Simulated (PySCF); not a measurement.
# RuN6H18 (+3): ligand-field states, part 2 of 3

PySCF 2.14.0. Atoms count from 0. Earlier steps stand in the parts before.

## (5) Ligand-field states: state-averaged CASSCF (bond length × 0.98)

What the job is given:

```
{"job": {"kind": "lf", "basis": {"metal": "x2c-TZVPall", "ligand": "x2c-SVPall"}, "nevpt": true, "reuse": true}, "charge": 3, "metal": "Ru", "open_shell": "d5"}
Ru     0.000000     0.000000     0.000000
N      0.000000     0.000000     2.067800
H      0.942357     0.000000     2.458137
H     -0.471179     0.816105     2.458137
H     -0.471179    -0.816105     2.458137
N      0.000000     0.000000    -2.067800
H     -0.942357     0.000000    -2.458137
H      0.471179     0.816105    -2.458137
H      0.471179    -0.816105    -2.458137
N      2.067800     0.000000     0.000000
H      2.458137     0.942357     0.000000
H      2.458137    -0.471179     0.816105
H      2.458137    -0.471179    -0.816105
N     -2.067800     0.000000     0.000000
H     -2.458137    -0.942357     0.000000
H     -2.458137     0.471179     0.816105
H     -2.458137     0.471179    -0.816105
N      0.000000     2.067800     0.000000
H      0.000000     2.458137     0.942357
H      0.816105     2.458137    -0.471179
H     -0.816105     2.458137    -0.471179
N     -0.000000    -2.067800     0.000000
H     -0.000000    -2.458137    -0.942357
H      0.816105    -2.458137     0.471179
H     -0.816105    -2.458137     0.471179
```

Method: state-averaged CASSCF of the metal d shell, SC-NEVPT2 on the averaged canonical orbitals, state-interaction spin-orbit coupling.

Output:

```text
basis functions 237, electrons 101, active (5e, 5o)
start from the orbitals of the previous structure
stage 1: DIIS on the effective Fock matrix, level shift 0.30
cycle   1  E = -4861.3735977119  dE = -4.861e+03  max|g| = 8.958e+00
cycle   2  E = -4863.8601981878  dE = -2.487e+00  max|g| = 3.392e-01
cycle   3  E = -4863.9452944235  dE = -8.510e-02  max|g| = 8.118e-02
cycle   4  E = -4863.9520840330  dE = -6.790e-03  max|g| = 2.962e-02
cycle   5  E = -4863.9538542017  dE = -1.770e-03  max|g| = 1.146e-02
cycle   6  E = -4863.9540671335  dE = -2.129e-04  max|g| = 7.026e-03
cycle   7  E = -4863.9541064667  dE = -3.933e-05  max|g| = 2.872e-03
cycle   8  E = -4863.9541152486  dE = -8.782e-06  max|g| = 1.510e-03
cycle   9  E = -4863.9541173781  dE = -2.130e-06  max|g| = 7.638e-04
cycle  10  E = -4863.9541178306  dE = -4.524e-07  max|g| = 3.689e-04
cycle  11  E = -4863.9541179320  dE = -1.014e-07  max|g| = 1.757e-04
cycle  12  E = -4863.9541179555  dE = -2.352e-08  max|g| = 8.032e-05
cycle  13  E = -4863.9541179607  dE = -5.196e-09  max|g| = 3.567e-05
cycle  14  E = -4863.9541179618  dE = -1.062e-09  max|g| = 1.695e-05
cycle  15  E = -4863.9541179620  dE = -2.328e-10  max|g| = 7.897e-06
converged average energy = -4863.9541179620

 mult deg   label        CASSCF/cm-1   NEVPT2/cm-1
   2   2   2Eg                 0.0           0.0
   2   1   2Ag               312.3         348.3
   4   2   4Eg             21687.2       28992.1
   4   1   4Ag             21863.8       29188.3
   4   2   4Eg             27297.9       33227.9
   4   1   4Ag             27473.2       33423.2
   2   2   2Eg             31256.0       37465.9
   2   1   2Ag             31415.7       37644.9
   2   1   2Ag             32618.1       39140.2
   2   1   2Ag             34815.6       40717.3
   2   2   2Eg             34923.9       40838.1
   2   2   2Eg             36756.4       42506.7
   2   2   2Eg             42173.4       45771.4
   2   1   2Ag             42314.1       45861.1
   2   1   2Ag             41782.2       46266.7
   2   2   2Eg             41917.0       46353.6
   2   1   2Ag             46225.0       49501.6
   6   1   6Ag             34376.1       50301.8
   2   2   2Eg             53960.9       58395.4
   4   1   4Ag             54236.6       67174.8
   4   2   4Eg             55784.7       68202.3
   4   1   4Ag             59085.1       71638.4
   4   2   4Eg             59133.0       71677.8
   4   2   4Eg             60769.2       72407.2
   2   1   2Ag             64086.6       75722.7
   4   1   4Ag             68573.0       77246.0
   2   2   2Eg             67385.9       78673.5
   2   1   2Ag             67403.9       78688.5
   2   2   2Eg             69583.6       79985.5
   4   2   4Eg             70056.8       80905.9
   4   1   4Ag             70148.7       80981.7
   2   2   2Eg             72272.1       82544.6
   2   1   2Ag             72273.3       82552.7
   2   1   2Ag             72591.6       82841.6
   2   2   2Eg             72662.8       82904.9
   2   2   2Eg             74162.0       83513.6
   2   1   2Ag             74191.9       83523.6
   2   1   2Ag             74225.7       83611.0
   2   1   2Ag             76549.0       85075.9
   2   2   2Eg             77463.7       85775.5
   2   2   2Eg             81871.4       91018.7
   2   1   2Ag             81929.2       91064.6
   2   2   2Eg             85979.4       92005.3
   2   1   2Ag             84788.9       92744.8
   2   2   2Eg             84821.5       92772.4
   2   1   2Ag             96585.0      101817.9
   2   2   2Eg             96648.7      101859.5
   2   2   2Eg            100512.0      105324.2
   2   1   2Ag            100583.2      105385.4
   4   1   4Ag             97350.2      113577.0
   4   2   4Eg             97474.2      113727.8
   4   1   4Ag            103153.6      118020.6
   4   2   4Eg            103273.0      118177.6
   2   1   2Ag            107111.2      121538.9
   2   2   2Eg            107227.3      121690.5
   2   1   2Ag            108114.9      123248.4
   2   2   2Eg            112828.0      125588.5
   2   1   2Ag            112993.7      125643.1
   2   2   2Eg            113268.7      126874.8
   2   1   2Ag            117402.7      129944.7

spin-orbit levels / cm-1
      0.00  x2  2Eg 0.74 2Ag 0.25
   1667.29  x2  2Eg 1.00
   1914.96  x2  2Ag 0.74 2Eg 0.25
  29783.98  x2  4Eg 0.86 4Ag 0.10
  29809.84  x2  4Eg 0.71 4Ag 0.26
  29967.53  x2  4Eg 0.72 4Ag 0.27
  30230.28  x2  4Eg 0.91 4Ag 0.08
  30359.72  x2  4Ag 0.72 4Eg 0.27
  30555.12  x2  4Ag 0.53 4Eg 0.46
  34204.77  x2  4Eg 0.96
  34305.77  x2  4Eg 0.86 4Ag 0.12
  34342.25  x2  4Eg 0.64 4Ag 0.33
  34516.51  x2  4Eg 0.93 4Ag 0.05
  34641.49  x2  4Ag 0.86 4Eg 0.12
  34710.18  x2  4Ag 0.58 4Eg 0.40
  38274.61  x2  2Eg 0.97
  38361.03  x2  2Ag 0.54 2Eg 0.43
  39165.92  x2  2Eg 0.55 2Ag 0.44
  40308.33  x2  2Ag 0.96
  41767.12  x2  2Ag 0.49 2Eg 0.47
  42133.13  x2  2Eg 0.49 2Ag 0.48
  42181.14  x2  2Eg 0.97
  43735.70  x2  2Eg 0.98
  43749.66  x2  2Eg 0.98
  46401.55  x2  2Eg 0.89 2Eg 0.10
  46504.68  x2  2Ag 0.56 2Eg 0.22 2Ag 0.13
  47437.11  x2  2Eg 0.46 2Eg 0.38 2Ag 0.08
  47581.10  x2  2Ag 0.72 2Eg 0.26
  47701.19  x2  2Eg 0.44 2Ag 0.36 2Eg 0.13
  47714.49  x2  2Eg 0.89 2Eg 0.10
```

It took 29 s on 1 thread of Intel Xeon Platinum 8488C, shared host; peak memory 0.65 GiB.

Warnings kept with the result: strongly covalent, metal-shell active space is small for this complex.

From this job:

```
             quantity      value
spin-orbit constant ζ  1021 cm⁻¹
```

Powder susceptibility:

```
T (K)  χT (cm³ K/mol)  μ(eff)
    2           0.418    1.83
   20           0.430    1.85
  100           0.480    1.96
  300           0.605    2.20
```

## (6) Ligand-field states: state-averaged CASSCF (bond length × 1.02)

What the job is given:

```
{"job": {"kind": "lf", "basis": {"metal": "x2c-TZVPall", "ligand": "x2c-SVPall"}, "nevpt": true, "reuse": true}, "charge": 3, "metal": "Ru", "open_shell": "d5"}
Ru     0.000000     0.000000     0.000000
N      0.000000     0.000000     2.152200
H      0.942357     0.000000     2.542537
H     -0.471179     0.816105     2.542537
H     -0.471179    -0.816105     2.542537
N      0.000000     0.000000    -2.152200
H     -0.942357     0.000000    -2.542537
H      0.471179     0.816105    -2.542537
H      0.471179    -0.816105    -2.542537
N      2.152200     0.000000     0.000000
H      2.542537     0.942357     0.000000
H      2.542537    -0.471179     0.816105
H      2.542537    -0.471179    -0.816105
N     -2.152200     0.000000     0.000000
H     -2.542537    -0.942357     0.000000
H     -2.542537     0.471179     0.816105
H     -2.542537     0.471179    -0.816105
N      0.000000     2.152200     0.000000
H      0.000000     2.542537     0.942357
H      0.816105     2.542537    -0.471179
H     -0.816105     2.542537    -0.471179
N     -0.000000    -2.152200     0.000000
H     -0.000000    -2.542537    -0.942357
H      0.816105    -2.542537     0.471179
H     -0.816105    -2.542537     0.471179
```

Level: state-averaged CASSCF of the metal d shell, SC-NEVPT2 on the averaged canonical orbitals, state-interaction spin-orbit coupling.

Output:

```text
basis functions 237, electrons 101, active (5e, 5o)
start from the orbitals of the previous structure
stage 1: DIIS on the effective Fock matrix, level shift 0.30
cycle   1  E = -4861.1174285048  dE = -4.861e+03  max|g| = 8.274e+00
cycle   2  E = -4863.9163486393  dE = -2.799e+00  max|g| = 3.903e-01
cycle   3  E = -4864.0238108542  dE = -1.075e-01  max|g| = 1.016e-01
cycle   4  E = -4864.0330883510  dE = -9.277e-03  max|g| = 3.591e-02
cycle   5  E = -4864.0356948181  dE = -2.606e-03  max|g| = 1.870e-02
cycle   6  E = -4864.0360508835  dE = -3.561e-04  max|g| = 9.498e-03
cycle   7  E = -4864.0361192349  dE = -6.835e-05  max|g| = 3.892e-03
cycle   8  E = -4864.0361346705  dE = -1.544e-05  max|g| = 2.048e-03
cycle   9  E = -4864.0361384998  dE = -3.829e-06  max|g| = 1.043e-03
cycle  10  E = -4864.0361393150  dE = -8.152e-07  max|g| = 5.107e-04
cycle  11  E = -4864.0361394941  dE = -1.791e-07  max|g| = 2.473e-04
cycle  12  E = -4864.0361395382  dE = -4.411e-08  max|g| = 1.137e-04
cycle  13  E = -4864.0361395486  dE = -1.041e-08  max|g| = 5.101e-05
cycle  14  E = -4864.0361395509  dE = -2.296e-09  max|g| = 2.388e-05
cycle  15  E = -4864.0361395514  dE = -4.829e-10  max|g| = 1.147e-05
cycle  16  E = -4864.0361395515  dE = -1.110e-10  max|g| = 5.424e-06
converged average energy = -4864.0361395515

 mult deg   label        CASSCF/cm-1   NEVPT2/cm-1
   2   2   2Eg                 0.0           0.0
   2   1   2Ag               225.1         254.4
   4   2   4Eg             15106.9       22390.8
   4   1   4Ag             15232.0       22533.3
   4   2   4Eg             20703.2       26747.2
   4   1   4Ag             20828.9       26891.9
   2   2   2Eg             24968.1       31180.9
   2   1   2Ag             25081.7       31311.6
   2   1   2Ag             26281.2       32787.8
   2   1   2Ag             28403.8       34381.3
   2   2   2Eg             28485.3       34474.5
   2   2   2Eg             30389.7       36201.8
   6   1   6Ag             20940.5       36763.6
   2   2   2Eg             36019.6       39663.5
   2   1   2Ag             36126.8       39782.2
   2   1   2Ag             35266.0       39972.0
   2   2   2Eg             35370.2       40086.7
   2   1   2Ag             39819.2       43480.4
   2   2   2Eg             46190.7       52043.2
   4   1   4Ag             41404.4       54217.2
   4   2   4Eg             42779.6       55176.8
   4   1   4Ag             46254.0       58694.5
   4   2   4Eg             46288.8       58724.5
   4   2   4Eg             47916.1       59492.7
   2   1   2Ag             51564.4       62992.4
   4   1   4Ag             55681.0       64477.5
   2   2   2Eg             54669.2       65898.9
   2   1   2Ag             54683.2       65910.7
   2   2   2Eg             57248.9       67261.8
   4   2   4Eg             57287.1       68208.6
   4   1   4Ag             57353.0       68267.5
   2   2   2Eg             59780.3       69948.7
   2   1   2Ag             59785.0       69949.9
   2   1   2Ag             59915.9       70184.8
   2   2   2Eg             59966.5       70219.8
   2   2   2Eg             61501.7       70887.1
   2   1   2Ag             61516.0       70912.5
   2   1   2Ag             61538.3       70958.0
   2   1   2Ag             64104.0       72508.7
   2   2   2Eg             65436.7       73500.7
   2   2   2Eg             69343.5       78626.5
   2   1   2Ag             69386.0       78665.0
   2   2   2Eg             73806.6       79681.4
   2   1   2Ag             72018.2       80390.9
   2   2   2Eg             72037.5       80414.0
   2   1   2Ag             83199.9       90648.0
   2   2   2Eg             83256.7       90663.9
   2   2   2Eg             87101.6       93859.0
   2   1   2Ag             87150.8       93896.3
   4   1   4Ag             78292.9       94320.1
   4   2   4Eg             78380.1       94431.4
   4   1   4Ag             84103.4       98920.2
   4   2   4Eg             84188.4       99035.1
   2   1   2Ag             88837.9      101624.2
   2   2   2Eg             88910.6      101733.8
   2   1   2Ag             89208.9      104167.6
   2   1   2Ag             95143.2      106244.6
   2   2   2Eg             95098.5      106255.3
   2   2   2Eg             94540.9      107906.8
   2   1   2Ag             98628.2      111129.0

spin-orbit levels / cm-1
      0.00  x2  2Eg 0.72 2Ag 0.27
   1753.54  x2  2Eg 0.99
   1931.06  x2  2Ag 0.72 2Eg 0.28
  23233.15  x2  4Eg 0.83 4Ag 0.13
  23253.51  x2  4Eg 0.66 4Ag 0.30
  23426.47  x2  4Eg 0.69 4Ag 0.29
  23718.22  x2  4Eg 0.90 4Ag 0.08
  23808.18  x2  4Ag 0.67 4Eg 0.31
  24011.40  x2  4Eg 0.52 4Ag 0.48
  27832.49  x2  4Eg 0.94 4Ag 0.04
  27922.21  x2  4Eg 0.83 4Ag 0.14
  27945.49  x2  4Eg 0.61 4Ag 0.36
  28109.09  x2  4Eg 0.93 4Ag 0.04
  28200.07  x2  4Ag 0.83 4Eg 0.14
  28265.25  x2  4Ag 0.53 4Eg 0.45
  32057.00  x2  2Eg 0.97
  32122.49  x2  2Ag 0.57 2Eg 0.40
  32954.18  x2  2Eg 0.58 2Ag 0.40
  34042.57  x2  2Ag 0.96
  35506.82  x2  2Eg 0.51 2Ag 0.45
  35863.97  x2  2Ag 0.52 2Eg 0.45
  35903.96  x2  2Eg 0.97
  37517.22  x2  2Eg 0.98
  37526.50  x2  2Eg 0.98
  38154.39  x2  6Ag 0.99
  38157.41  x2  6Ag 0.98
  38157.49  x2  6Ag 0.98
  40342.90  x2  2Eg 0.82 2Eg 0.17
  40399.96  x2  2Ag 0.48 2Eg 0.26 2Ag 0.17
  41331.62  x2  2Ag 0.49 2Eg 0.47
```

Run time: 29 s. Hardware: 1 thread of Intel Xeon Platinum 8488C, shared host; peak memory 0.66 GiB.

Warnings kept with the result: strongly covalent, metal-shell active space is small for this complex.

In short:

```
             quantity      value
spin-orbit constant ζ  1029 cm⁻¹
```

Powder susceptibility:

```
T (K)  χT (cm³ K/mol)  μ(eff)
    2           0.437    1.87
   20           0.449    1.89
  100           0.500    2.00
  300           0.627    2.24
```

## (7) Ligand-field states: state-averaged CASSCF (bond length × 1.05)

What the job is given:

```
{"job": {"kind": "lf", "basis": {"metal": "x2c-TZVPall", "ligand": "x2c-SVPall"}, "nevpt": true, "reuse": true}, "charge": 3, "metal": "Ru", "open_shell": "d5"}
Ru     0.000000     0.000000     0.000000
N      0.000000     0.000000     2.215500
H      0.942357     0.000000     2.605837
H     -0.471179     0.816105     2.605837
H     -0.471179    -0.816105     2.605837
N      0.000000     0.000000    -2.215500
H     -0.942357     0.000000    -2.605837
H      0.471179     0.816105    -2.605837
H      0.471179    -0.816105    -2.605837
N      2.215500     0.000000     0.000000
H      2.605837     0.942357     0.000000
H      2.605837    -0.471179     0.816105
H      2.605837    -0.471179    -0.816105
N     -2.215500     0.000000     0.000000
H     -2.605837    -0.942357     0.000000
H     -2.605837     0.471179     0.816105
H     -2.605837     0.471179    -0.816105
N      0.000000     2.215500     0.000000
H      0.000000     2.605837     0.942357
H      0.816105     2.605837    -0.471179
H     -0.816105     2.605837    -0.471179
N     -0.000000    -2.215500     0.000000
H     -0.000000    -2.605837    -0.942357
H      0.816105    -2.605837     0.471179
H     -0.816105    -2.605837     0.471179
```

Method: state-averaged CASSCF of the metal d shell, SC-NEVPT2 on the averaged canonical orbitals, state-interaction spin-orbit coupling.

Output:

```text
basis functions 237, electrons 101, active (5e, 5o)
start from the orbitals of the previous structure
stage 1: DIIS on the effective Fock matrix, level shift 0.30
cycle   1  E = -4862.9034870265  dE = -4.863e+03  max|g| = 4.734e+00
cycle   2  E = -4864.0243547346  dE = -1.121e+00  max|g| = 2.458e-01
cycle   3  E = -4864.0696492721  dE = -4.529e-02  max|g| = 6.957e-02
cycle   4  E = -4864.0740402160  dE = -4.391e-03  max|g| = 2.809e-02
cycle   5  E = -4864.0748505651  dE = -8.103e-04  max|g| = 1.432e-02
cycle   6  E = -4864.0749899141  dE = -1.393e-04  max|g| = 6.030e-03
cycle   7  E = -4864.0750222651  dE = -3.235e-05  max|g| = 2.683e-03
cycle   8  E = -4864.0750301051  dE = -7.840e-06  max|g| = 1.419e-03
cycle   9  E = -4864.0750320604  dE = -1.955e-06  max|g| = 7.260e-04
cycle  10  E = -4864.0750324538  dE = -3.934e-07  max|g| = 3.593e-04
cycle  11  E = -4864.0750325456  dE = -9.181e-08  max|g| = 1.728e-04
cycle  12  E = -4864.0750325704  dE = -2.477e-08  max|g| = 7.924e-05
cycle  13  E = -4864.0750325765  dE = -6.058e-09  max|g| = 3.645e-05
cycle  14  E = -4864.0750325780  dE = -1.527e-09  max|g| = 1.745e-05
cycle  15  E = -4864.0750325783  dE = -2.956e-10  max|g| = 8.292e-06
converged average energy = -4864.0750325783

 mult deg   label        CASSCF/cm-1   NEVPT2/cm-1
   2   2   2Eg                 0.0           0.0
   2   1   2Ag               171.9         197.2
   4   2   4Eg             11025.0       18282.5
   4   1   4Ag             11119.5       18391.1
   4   2   4Eg             16587.0       22714.3
   4   1   4Ag             16682.3       22825.6
   2   2   2Eg             21070.4       27281.1
   2   1   2Ag             21156.6       27381.8
   6   1   6Ag             12586.9       28315.1
   2   1   2Ag             22351.9       28841.2
   2   1   2Ag             24406.4       30435.8
   2   2   2Eg             24470.2       30509.8
   2   2   2Eg             26421.5       32280.5
   2   2   2Eg             32184.9       35921.3
   2   1   2Ag             32266.0       36017.1
   2   1   2Ag             31167.9       36026.8
   2   2   2Eg             31247.6       36119.2
   2   1   2Ag             35724.7       39821.2
   4   1   4Ag             33434.1       46147.0
   4   2   4Eg             34691.5       47052.1
   2   2   2Eg             40877.5       47840.4
   4   1   4Ag             38296.3       50623.7
   4   2   4Eg             38323.1       50647.9
   4   2   4Eg             39927.5       51442.9
   2   1   2Ag             43850.4       54983.4
   4   1   4Ag             47650.2       56494.3
   2   2   2Eg             46769.2       57928.3
   2   1   2Ag             46780.5       57937.9
   2   2   2Eg             49674.4       59358.2
   4   2   4Eg             49301.5       60305.4
   4   1   4Ag             49350.9       60352.0
   2   1   2Ag             52044.7       62098.4
   2   2   2Eg             52012.5       62167.0
   2   2   2Eg             52092.7       62243.7
   2   1   2Ag             52027.0       62287.6
   2   2   2Eg             53629.0       63015.6
   2   1   2Ag             53650.6       63044.4
   2   1   2Ag             53627.0       63084.5
   2   1   2Ag             56406.6       64670.3
   2   2   2Eg             58055.1       66000.6
   2   2   2Eg             61488.8       70894.7
   2   1   2Ag             61522.2       70927.4
   2   2   2Eg             66403.0       72034.3
   2   1   2Ag             63940.1       72704.2
   2   2   2Eg             63951.3       72723.5
   4   1   4Ag             66490.4       82299.1
   4   2   4Eg             66554.8       82386.5
   2   1   2Ag             73850.0       84718.2
   2   2   2Eg             73908.5       84742.9
   2   1   2Ag             78160.8       86760.5
   2   2   2Eg             78114.6       86770.0
   4   1   4Ag             72264.3       87001.9
   4   2   4Eg             72328.7       87093.4
   2   1   2Ag             78343.4       88095.7
   2   2   2Eg             78388.3       88136.6
   2   1   2Ag             77455.6       92274.1
   2   2   2Eg             84520.2       94249.0
   2   1   2Ag             84546.9       94328.3
   2   2   2Eg             83020.8       96191.0
   2   1   2Ag             86979.2       99192.9

spin-orbit levels / cm-1
      0.00  x2  2Eg 0.70 2Ag 0.29
   1812.38  x2  2Eg 0.99
   1948.25  x2  2Ag 0.70 2Eg 0.29
  19143.47  x2  4Eg 0.80 4Ag 0.15
  19159.46  x2  4Eg 0.62 4Ag 0.33
  19345.95  x2  4Eg 0.66 4Ag 0.30
  19677.32  x2  4Eg 0.90 4Ag 0.09
  19743.96  x2  4Ag 0.64 4Eg 0.34
  19950.96  x2  4Eg 0.56 4Ag 0.44
  23883.31  x2  4Eg 0.92 4Ag 0.06
  23964.88  x2  4Eg 0.82 4Ag 0.16
  23980.42  x2  4Eg 0.60 4Ag 0.37
  24129.62  x2  4Eg 0.93 4Ag 0.04
  24198.89  x2  4Ag 0.82 4Eg 0.16
  24256.73  x2  4Ag 0.51 4Eg 0.47
  28207.12  x2  2Eg 0.97
  28258.65  x2  2Ag 0.59 2Eg 0.38
  29110.57  x2  2Eg 0.60 2Ag 0.38
  29835.76  x2  6Ag 0.98
  29836.59  x2  6Ag 0.98
  29837.69  x2  6Ag 0.98
  30160.96  x2  2Ag 0.95
  31617.61  x2  2Eg 0.53 2Ag 0.42
  31968.70  x2  2Ag 0.54 2Eg 0.42
  32002.03  x2  2Eg 0.97
  33665.20  x2  2Eg 0.98
  33671.77  x2  2Eg 0.98
  36593.38  x2  2Eg 0.73 2Eg 0.26
  36618.17  x2  2Ag 0.42 2Ag 0.23 2Eg 0.23
  37452.91  x2  2Eg 0.54 2Ag 0.42
```

Wall time 29 s (1 thread of Intel Xeon Platinum 8488C, shared host); peak memory 0.65 GiB.

Warnings kept with the result: strongly covalent, metal-shell active space is small for this complex.

From this job:

| quantity | value |
| --- | --- |
| spin-orbit constant ζ | 1034 cm⁻¹ |

Powder susceptibility:

| T (K) | χT (cm³ K/mol) | μ(eff) |
| --- | --- | --- |
| 2 | 0.452 | 1.90 |
| 20 | 0.464 | 1.93 |
| 100 | 0.516 | 2.03 |
| 300 | 0.645 | 2.27 |

(Part 2 of 3 ends here.)
